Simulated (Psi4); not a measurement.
# BGeNH6 (SMILES B[NH][GeH3]) at r2SCAN/6-31G(d) (spherical functions)

Aim: the energy change on altering one bond length of BGeNH6 at r2SCAN/6-31G* (spherical functions), from 2 runs. 

The results are computed with Psi4 1.11.

5 further runs of the same task are left out: 3 that didn't finish, 2 set aside as unsound or not needed.

**1. The structure to begin with**

BGeNH6: 9 atoms, total charge 0, spin state singlet. As SMILES, `B[NH][GeH3]`. The shape is that of a PBE0-D4/def2-TZVP optimisation.

Bond lengths: B1–N2 1.392 Å, N2–Ge3 1.854 Å, B1–H4 1.199 Å, B1–H5 1.199 Å, N2–H6 1.010 Å, Ge3–H7 1.538 Å, Ge3–H8 1.530 Å, Ge3–H9 1.538 Å. Some angles: B1–N2–Ge3 126.2°, B1–N2–H6 117.9°, Ge3–N2–H6 115.9°, N2–B1–H4 119.2°, N2–B1–H5 119.6°, N2–Ge3–H7 109.1°, N2–Ge3–H8 106.5°, N2–Ge3–H9 109.1°, H4–B1–H5 121.2°, H7–Ge3–H8 111.5°.

**2. Energy and forces at r2SCAN/6-31G(d) (spherical functions)**

Input file job.json:

```json
{
 "schema_name": "qcschema_input",
 "schema_version": 1,
 "molecule": {
  "schema_name": "qcschema_molecule",
  "schema_version": 2,
  "symbols": ["B", "N", "Ge", "H", "H", "H", "H", "H", "H"],
  "geometry": [-1.65162063, 1.1895826, -2.19756251, -0.04403062, 1.29843082, -0.11848583, 1.25704582, -1.43883747, 1.63763666, -2.30149745, -0.8328023, -2.987657, -2.3604569, 3.11237893, -3.16491331, 0.47980146, 3.02053824, 0.51495037, 4.16042104, -1.35077623, 1.52104056, 0.21712953, -3.80817609, 0.34884344, 0.41063749, -1.27745486, 4.41383331],
  "molecular_charge": 0,
  "molecular_multiplicity": 1,
  "fix_symmetry": "c1"
 },
 "driver": "gradient",
 "model": {
  "method": "r2scan",
  "basis": "6-31G*"
 },
 "keywords": {
  "puream": true,
  "e_convergence": 1e-09,
  "d_convergence": 1e-08,
  "scf_type": "pk",
  "dft_radial_points": 99,
  "dft_spherical_points": 590,
  "scf_properties": ["QUADRUPOLE", "MAYER_INDICES", "LOWDIN_CHARGES"]
 }
}
```

Command:

```console
$ psi4 --qcschema job.json -n 1 --memory 2200MB
```

stdout:

```text
[...]
  Running in c1 symmetry.
[...]
  Nuclear repulsion =  177.534512199236900
[...]
  Multiplicity = 1
[...]
  Nalpha       = 25
  Nbeta        = 25
[...]
    Number of basis functions: 72
[...]
   @RKS iter   1: -2158.25568103754631   -1.82055e+00   3.88061e-02 DIIS/ADIIS
[...]
   @RKS iter  12: -2159.87142583651030    5.45697e-12   3.63458e-09 DIIS
[...]
    Orbital Energies [Eh]
    ---------------------
    Doubly Occupied:
       1A   -398.156651     2A    -49.630938     3A    -44.122872
       4A    -44.122574     5A    -44.122533     6A    -14.171983
       7A     -6.606541     8A     -6.193511     9A     -4.344571
      10A     -4.342905    11A     -4.342666    12A     -1.139445
      13A     -1.136847    14A     -1.136206    15A     -1.134048
      16A     -1.133864    17A     -0.817433    18A     -0.536256
      19A     -0.485879    20A     -0.398845    21A     -0.343293
      22A     -0.337786    23A     -0.323847    24A     -0.273193
      25A     -0.260682
[...]
  @RKS Final Energy: -2159.87142583651030
   => Energetics <=
    Nuclear Repulsion Energy =            177.5345121992369002
    One-Electron Energy =               -3358.1475897664631702
    Two-Electron Energy =                1112.9221158360101072
    DFT Exchange-Correlation Energy =     -92.1804641052942628
    Empirical Dispersion Energy =           0.0000000000000000
    VV10 Nonlocal Energy =                  0.0000000000000000
    Total Energy =                      -2159.8714258365102978
[...]
 Multipole Moments:
 ------------------------------------------------------------------------------------
     Multipole            Electronic (a.u.)      Nuclear  (a.u.)        Total (a.u.)
 ------------------------------------------------------------------------------------
 L = 1.  Multiply by 2.5417464519 to convert [e a0] to [Debye]
 Dipole X            :          3.7791681           -3.3287215            0.4504465
 Dipole Y            :         -4.0938387            4.1632646            0.0694258
 Dipole Z            :          5.0019790           -4.4201616            0.5818174
 Magnitude           :                                                    0.7390761
 L = 2.  Multiply by 1.3450342976 to convert [e a0^2] to [Debye ang]
 Quadrupole XX       :        -97.6189230           72.2425728          -25.3763502
 Quadrupole XY       :         59.4396274          -58.5894316            0.8501959
[...]
  -Total Gradient:
     Atom            X                  Y                   Z
    ------   -----------------  -----------------  -----------------
       1        0.003852460213     0.001123699417     0.004976552048
       2       -0.000687766202     0.000989323491    -0.000911183767
       3       -0.001005715276     0.001580011578    -0.001268187442
       4        0.000263800020     0.001048391288     0.000299122988
       5        0.000196694507    -0.001546182284     0.000297286442
       6       -0.001811221994    -0.004441104173    -0.002246388344
       7       -0.001432962196     0.000212949692    -0.000135427840
       8        0.000353625983     0.000717340836     0.000422972896
       9        0.000254152999     0.000185655669    -0.001453418767
[...]
```

It took 44 s on 1 thread of AMD EPYC 7R43 (Zen 3), shared host; peak memory 1.3 GiB.

**3. The distorted shape: a single-point energy at r2SCAN/6-31G(d) (spherical functions)**

Input file job.dat:

```
memory 2200 MB

molecule m {
  0 1
  B     -0.686444     0.120733    -0.906941
  N      0.164256     0.178333     0.193259
  Ge     0.852756    -1.270167     1.122559
  H     -1.030344    -0.949467    -1.325041
  H     -1.249100     1.647000    -1.674800
  H      0.441456     1.089633     0.528459
  H      2.389156    -1.223567     1.060859
  H      0.302456    -2.523967     0.440559
  H      0.404856    -1.184767     2.591659
  units angstrom
  symmetry c1
  no_reorient
  no_com
}

set basis 6-31G*
set reference rks
set puream true
set e_convergence 1e-09
set d_convergence 1e-08
set scf_type pk
set dft_radial_points 99
set dft_spherical_points 590

energy('r2scan')
```

Command:

```console
$ psi4 job.dat job.out -n 1
```

job.out:

```text
[...]
  Running in c1 symmetry.
[...]
  Nuclear repulsion =  175.843522339760852
[...]
  Multiplicity = 1
[...]
  Nalpha       = 25
  Nbeta        = 25
[...]
    Number of basis functions: 72
[...]
   @RKS iter   1: -2158.17300520617846   -1.84157e+00   3.88980e-02 DIIS/ADIIS
[...]
   @RKS iter  12: -2159.80706817389046   -1.36424e-12   7.75101e-09 DIIS
[...]
    Orbital Energies [Eh]
    ---------------------
    Doubly Occupied:
       1A   -398.166820     2A    -49.641100     3A    -44.133114
       4A    -44.132707     5A    -44.132648     6A    -14.185953
       7A     -6.660859     8A     -6.203664     9A     -4.355037
      10A     -4.352917    11A     -4.352636    12A     -1.149879
      13A     -1.146995    14A     -1.146293    15A     -1.144107
      16A     -1.143895    17A     -0.831281    18A     -0.545305
      19A     -0.498117    20A     -0.389403    21A     -0.350802
      22A     -0.346965    23A     -0.332968    24A     -0.272888
      25A     -0.234097
[...]
  @RKS Final Energy: -2159.80706817389046
   => Energetics <=
    Nuclear Repulsion Energy =            175.8435223397608524
    One-Electron Energy =               -3354.2446287424645561
    Two-Electron Energy =                1110.6529951141021684
    DFT Exchange-Correlation Energy =     -92.0589568852887936
    Empirical Dispersion Energy =           0.0000000000000000
    VV10 Nonlocal Energy =                  0.0000000000000000
    Total Energy =                      -2159.8070681738904568
[...]
 Multipole Moments:
 ------------------------------------------------------------------------------------
     Multipole            Electronic (a.u.)      Nuclear  (a.u.)        Total (a.u.)
 ------------------------------------------------------------------------------------
 L = 1.  Multiply by 2.5417464519 to convert [e a0] to [Debye]
 Dipole X            :        -48.9771977           49.6322281            0.6550304
 Dipole Y            :         78.9147163          -79.2522470           -0.3375307
 Dipole Z            :        -64.0769801           64.9341852            0.8572051
 Magnitude           :                                                    1.1303948
[...]
```

Run time: 43 s. Hardware: 1 thread of AMD EPYC 7R43 (Zen 3), shared host; peak memory 1.3 GiB.

**4. What came out**

Level: r2SCAN/6-31G* (spherical functions).

```
                                                         quantity           value
                                        first shape: total energy  -2159.87143 Eh
                                       first shape: dipole moment          1.88 D
                                         first shape: HOMO energy        -7.09 eV
                                         first shape: LUMO energy        -0.03 eV
                                       first shape: HOMO–LUMO gap         7.07 eV
                            first shape: largest force on an atom      0.329 eV/Å
                                    distorted shape: total energy  -2159.80707 Eh
                                   distorted shape: dipole moment          2.87 D
                                     distorted shape: HOMO energy        -6.37 eV
                                     distorted shape: LUMO energy        -0.32 eV
                                   distorted shape: HOMO–LUMO gap         6.05 eV
energy change with the B1–H5 bond stretched from 1.199 to 1.799 Å        1.751 eV
```

With the B1–H5 bond stretched from 1.199 to 1.799 Å the energy rises by 1.75 eV (169 kJ/mol). The first shape isn't relaxed at this level, so the change isn't measured from a minimum. The largest force (first shape) is 0.33 eV/Å: the shape isn't a stationary point for this species at this level.
